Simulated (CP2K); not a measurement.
**singlet C2H6Ga+: levels of theory compared**

We compute a comparison of 3 runs (B3LYP/6-31G*, GFN2-xTB, GFN1-xTB) of singlet C2H6Ga+. 

The calculation is run with CP2K 2026.2.

10 further runs of the same task are left out: 8 that didn't finish, 2 set aside as unsound or not needed. Runs told in other sessions of the task aren't counted.

### 1 The structure to begin with

C2H6Ga+: 9 atoms, total charge +1, spin state singlet. As SMILES of the parent species, `C[Ga]C`. The shape is that of a PBE0-D4/def2-TZVP optimisation. That shape belongs to the parent species and isn't relaxed for this state.

Bond lengths: C1–Ga2 1.998 Å, Ga2–C3 1.998 Å, C1–H4 1.095 Å, C1–H5 1.095 Å, C1–H6 1.089 Å, C3–H7 1.089 Å, C3–H8 1.095 Å, C3–H9 1.095 Å. Some angles: C1–Ga2–C3 118.1°, Ga2–C1–H4 108.6°, Ga2–C1–H5 108.9°, Ga2–C1–H6 113.3°, Ga2–C3–H7 113.3°, Ga2–C3–H8 108.8°, Ga2–C3–H9 108.7°, H4–C1–H5 107.9°, H4–C1–H6 109.0°, H5–C1–H6 109.1°.

### 2 A single-point energy at B3LYP/6-31G(d) (spherical functions) (run 1)

Input file molecule.inp:

```
&GLOBAL
  PROJECT molecule
  RUN_TYPE ENERGY
  PRINT_LEVEL MEDIUM
&END

&FORCE_EVAL
  METHOD QUICKSTEP
  &DFT
    BASIS_SET_FILE_NAME ./6_31gs.basis
    POTENTIAL_FILE_NAME POTENTIAL
    CHARGE 1
    &QS
      METHOD GAPW
      EPS_DEFAULT 1.0E-10
    &END
    # real-space grids
    &MGRID
      CUTOFF 280
      REL_CUTOFF 50
      NGRIDS 4
    &END
    # no periodic images
    &POISSON
      PERIODIC NONE
      POISSON_SOLVER MULTIPOLE
    &END
    # SCF settings
    &SCF
      SCF_GUESS ATOMIC
      EPS_SCF 1.0E-07
      MAX_SCF 100
      ADDED_MOS 10
      &DIAGONALIZATION
        ALGORITHM STANDARD
      &END
      &MIXING
        METHOD DIRECT_P_MIXING
        ALPHA 0.4
      &END
    &END
    # exchange and correlation
    &XC
      &XC_FUNCTIONAL
        &HYB_GGA_XC_B3LYP
        &END
      &END
      # exact exchange
      &HF
        FRACTION 0.2
        &SCREENING
          EPS_SCHWARZ 1.0E-10
        &END
        &MEMORY
          MAX_MEMORY 1050
        &END
      &END
    &END
    &PRINT
      &MOMENTS
        PERIODIC F
        REFERENCE COM
        MAX_MOMENT 1
      &END
      &MO ON
        ENERGIES T
        OCCUPATION_NUMBERS T
        NDIGITS 6
        &EACH
          QS_SCF 0
        &END
        ADD_LAST NUMERIC
      &END
      &LOWDIN ON
      &END
      &HIRSHFELD OFF
      &END
    &END
  &END
  &SUBSYS
    # vacuum box
    &CELL
      ABC 11.2 11 9
      PERIODIC NONE
    &END
    &COORD
      C     -1.246620     1.163020     0.175280
      Ga     0.456630     0.385560     0.873010
      C      1.273950    -1.139610    -0.126050
      H     -2.014290     0.382510     0.177460
      H     -1.092470     1.479700    -0.861100
      H     -1.602690     2.011340     0.758180
      H      2.201980    -1.496820     0.318200
      H      1.469380    -0.822030    -1.155250
      H      0.554120    -1.963680    -0.159730
    &END
    &TOPOLOGY
      &CENTER_COORDINATES
      &END
    &END
    &KIND C
      BASIS_SET 6-31Gs
      POTENTIAL ALL
      LEBEDEV_GRID 194
      RADIAL_GRID 100
    &END
    &KIND Ga
      BASIS_SET 6-31Gs
      POTENTIAL ALL
      LEBEDEV_GRID 194
      RADIAL_GRID 100
    &END
    &KIND H
      BASIS_SET 6-31Gs
      POTENTIAL ALL
      LEBEDEV_GRID 194
      RADIAL_GRID 100
    &END
  &END
&END
```

The run is started by

```sh
$ OMP_NUM_THREADS=1 cp2k.psmp -i molecule.inp > molecule.out 2>&1
```

What it wrote:

```text
CP2K| version string:                                       CP2K version 2026.2
[...]
 GLOBAL| Method name                                                        CP2K
[...]
 GLOBAL| Run type                                                         ENERGY
[...]
 DFT| Spin restricted Kohn-Sham (RKS) calculation                            RKS
 DFT| Multiplicity                                                             1
[...]
 DFT| Charge                                                                   1
[...]
 FUNCTIONAL| HYB_GGA_XC_B3LYP:
[...]
 QS| Method:                                                                GAPW
[...]
 QS| Density cutoff [a.u.]:                                                140.0
[...]
 QS| Relative density cutoff [a.u.]:                                        25.0
[...]
                             - Atoms:                                          9
[...]
                             - Spherical basis functions:                     72
[...]
 Number of electrons:                                                         48
[...]
     1 P_Mix/Diag. 0.40E+00   10.6     0.48178150     -1980.2311797709 -1.98E+03
[...]
    16 DIIS/Diag.  0.37E-07    3.6     0.00000002     -2004.1557485208 -9.09E-13
  *** SCF run converged in    16 steps ***
[...]
  Overlap energy of the core charge distribution:               0.00000493862636
  Self energy of the core charge distribution:               -619.93955106212877
  Core Hamiltonian energy:                                  -1498.70835394419896
  Hartree energy:                                             139.44118405776550
  Exchange-correlation energy:                                -14.61512059859952
  Hartree-Fock Exchange energy:                               -17.12165212275795
[...]
 ENERGY| Total FORCE_EVAL ( QS ) energy [hartree]          -2004.155748520819543
[...]
```

Run time: 66 s. Hardware: 1 thread of Arm Neoverse N1, shared host; peak memory 0.67 GiB.

### 3 A single-point energy at GFN2-xTB (run 2)

Input file qs.inp:

```
&GLOBAL
    PROJECT_NAME qs
    RUN_TYPE ENERGY
    PRINT_LEVEL MEDIUM
&END

&FORCE_EVAL
    METHOD QUICKSTEP
    &DFT
        CHARGE 1
        MULTIPLICITY 1
        &QS
            METHOD XTB
            EPS_DEFAULT 1.0E-10
            &XTB
                GFN_TYPE TBLITE
                &TBLITE
                    METHOD GFN2
                &END
                CHECK_ATOMIC_CHARGES F
            &END
        &END
        ! isolated system
        &POISSON
            PERIODIC NONE
            POISSON_SOLVER ANALYTIC
        &END
        ! self-consistent field
        &SCF
            SCF_GUESS ATOMIC
            EPS_SCF 1.0E-06
            MAX_SCF 150
            ADDED_MOS 8
            &DIAGONALIZATION
                ALGORITHM STANDARD
            &END
            &MIXING
                METHOD DIRECT_P_MIXING
                ALPHA 0.4
            &END
            &SMEAR ON
                METHOD FERMI_DIRAC
                ELECTRONIC_TEMPERATURE [K] 300
            &END
        &END
        ! extra output
        &PRINT
            &MOMENTS
                PERIODIC F
                REFERENCE COM
                MAX_MOMENT 1
            &END
            &MO ON
                ENERGIES T
                OCCUPATION_NUMBERS T
                NDIGITS 6
                &EACH
                    QS_SCF 0
                &END
                ADD_LAST NUMERIC
            &END
            &HIRSHFELD OFF
            &END
        &END
    &END
    ! structure
    &SUBSYS
        &CELL
            ABC [angstrom] 16.2 16 14
            PERIODIC NONE
        &END
        &COORD
            UNIT bohr
            C     -2.3557704     2.1977893     0.3312312
            Ga     0.8629056     0.7286028     1.6497498
            C      2.4074166    -2.1535508    -0.2382000
            H     -3.8064564     0.7228391     0.3353508
            H     -2.0644691     2.7962277    -1.6272432
            H     -3.0286452     3.8008817     1.4327526
            H      4.1611391    -2.8285799     0.6013109
            H      2.7767258    -1.5534116    -2.1831061
            H      1.0471350    -3.7108174    -0.3018460
        &END
        &TOPOLOGY
            &CENTER_COORDINATES
            &END
        &END
    &END
&END
```

The run is started by

```sh
$ OMP_NUM_THREADS=1 cp2k.psmp qs.inp > qs.out
```

What it wrote:

```text
CP2K| version string:                                       CP2K version 2026.2
[...]
 GLOBAL| Method name                                                        CP2K
[...]
 GLOBAL| Run type                                                         ENERGY
[...]
                             - Atoms:                                          9
[...]
                             - Spherical basis functions:                     23
[...]
 Number of electrons:                                                         16
[...]
  *** SCF run converged in    13 steps ***
[...]
  Fermi energy:                                                -0.54798710288049
[...]
 TB_DIPOLE| Moment [Debye]         -0.78645360      -0.66423057      -1.50189282
 TB_DIPOLE| Derivative [a.u.]       0.00000000       0.00000000       0.00000000
[...]
 ENERGY| Total FORCE_EVAL ( QS ) energy [hartree]             -8.047126191242578
[...]
```

Run time: 0.42 s. Hardware: 1 thread of Arm Neoverse N1, shared host; peak memory 0.14 GiB.

### 4 A single-point energy at GFN1-xTB (run 3)

Input file molecule.inp:

```
&GLOBAL
  PROJECT_NAME molecule
  RUN_TYPE ENERGY
  PRINT_LEVEL MEDIUM
&END GLOBAL

&FORCE_EVAL
  METHOD QUICKSTEP
  &DFT
    CHARGE 1
    MULTIPLICITY 1
    &QS
      METHOD XTB
      EPS_DEFAULT 1.0E-10
      &XTB
        GFN_TYPE TBLITE
        &TBLITE
          METHOD GFN1
        &END TBLITE
        CHECK_ATOMIC_CHARGES F
      &END XTB
    &END QS
    &POISSON
      PERIODIC NONE
      POISSON_SOLVER ANALYTIC
    &END POISSON
    # SCF settings
    &SCF
      SCF_GUESS ATOMIC
      EPS_SCF 1.0E-06
      MAX_SCF 150
      ADDED_MOS 8
      &DIAGONALIZATION
        ALGORITHM STANDARD
      &END DIAGONALIZATION
      &MIXING
        METHOD DIRECT_P_MIXING
        ALPHA 0.4
      &END MIXING
      &SMEAR ON
        METHOD FERMI_DIRAC
        ELECTRONIC_TEMPERATURE [K] 300
      &END SMEAR
    &END SCF
    # extra output
    &PRINT
      &MOMENTS
        PERIODIC F
        REFERENCE COM
        MAX_MOMENT 1
      &END MOMENTS
      &MO ON
        ENERGIES T
        OCCUPATION_NUMBERS T
        NDIGITS 6
        &EACH
          QS_SCF 0
        &END EACH
        ADD_LAST NUMERIC
      &END MO
      &HIRSHFELD OFF
      &END HIRSHFELD
    &END PRINT
  &END DFT
  # atoms, cell and kinds
  &SUBSYS
    # vacuum box
    &CELL
      ABC [angstrom] 20.2 20 18
      PERIODIC NONE
    &END CELL
    &COORD
      C     -1.246620     1.163020     0.175280
      Ga     0.456630     0.385560     0.873010
      C      1.273950    -1.139610    -0.126050
      H     -2.014290     0.382510     0.177460
      H     -1.092470     1.479700    -0.861100
      H     -1.602690     2.011340     0.758180
      H      2.201980    -1.496820     0.318200
      H      1.469380    -0.822030    -1.155250
      H      0.554120    -1.963680    -0.159730
    &END COORD
    &TOPOLOGY
      &CENTER_COORDINATES
      &END CENTER_COORDINATES
    &END TOPOLOGY
  &END SUBSYS
&END FORCE_EVAL
```

The run is started by

```sh
$ OMP_NUM_THREADS=1 cp2k.psmp -i molecule.inp > molecule.out 2>&1
```

What it wrote:

```text
CP2K| version string:                                       CP2K version 2026.2
[...]
 GLOBAL| Method name                                                        CP2K
[...]
 GLOBAL| Run type                                                         ENERGY
[...]
                             - Atoms:                                          9
[...]
                             - Spherical basis functions:                     29
[...]
 Number of electrons:                                                         16
[...]
  *** SCF run converged in    12 steps ***
[...]
  Fermi energy:                                                -0.54283887981749
[...]
 TB_DIPOLE| Moment [Debye]         -0.32855445      -0.27801171      -0.62403371
 TB_DIPOLE| Derivative [a.u.]       0.00000000       0.00000000       0.00000000
[...]
 ENERGY| Total FORCE_EVAL ( QS ) energy [hartree]             -8.279528019810362
[...]
```

It took 0.42 s on 1 thread of Arm Neoverse N1, shared host; peak memory 0.14 GiB.

### 5 Overview of the runs

```csv
run,level,scheme,SCF convergence threshold,energy (Eh),HOMO energy (eV),LUMO energy (eV),HOMO–LUMO gap (eV),wall time
1,B3LYP/6-31G* (spherical functions),GAPW,1e-07,-2004.155749,-13.36,-9.29,4.07,66 s
2,GFN2-xTB,–,1e-06,-8.047126,-16.24,-14.02,2.22,0.42 s
3,GFN1-xTB,–,1e-06,-8.279528,-16.72,-13.88,2.85,0.42 s
```

### 6 What came out

```
                quantity         value
     run 3: total energy   -8.27953 Eh
      run 3: HOMO energy     -16.72 eV
      run 3: LUMO energy     -13.88 eV
    run 3: HOMO–LUMO gap       2.85 eV
run 3: dispersion energy  -5.46 kJ/mol
```

**Reading.** The HOMO–LUMO gap runs from 2.22 eV (GFN2-xTB) to 4.07 eV (B3LYP/6-31G*). The two ends differ in method and basis and Hamiltonian. Force-field and semi-empirical energies have zeros of their own, so their totals don't compare. All runs together took 67 s, the longest 66 s.
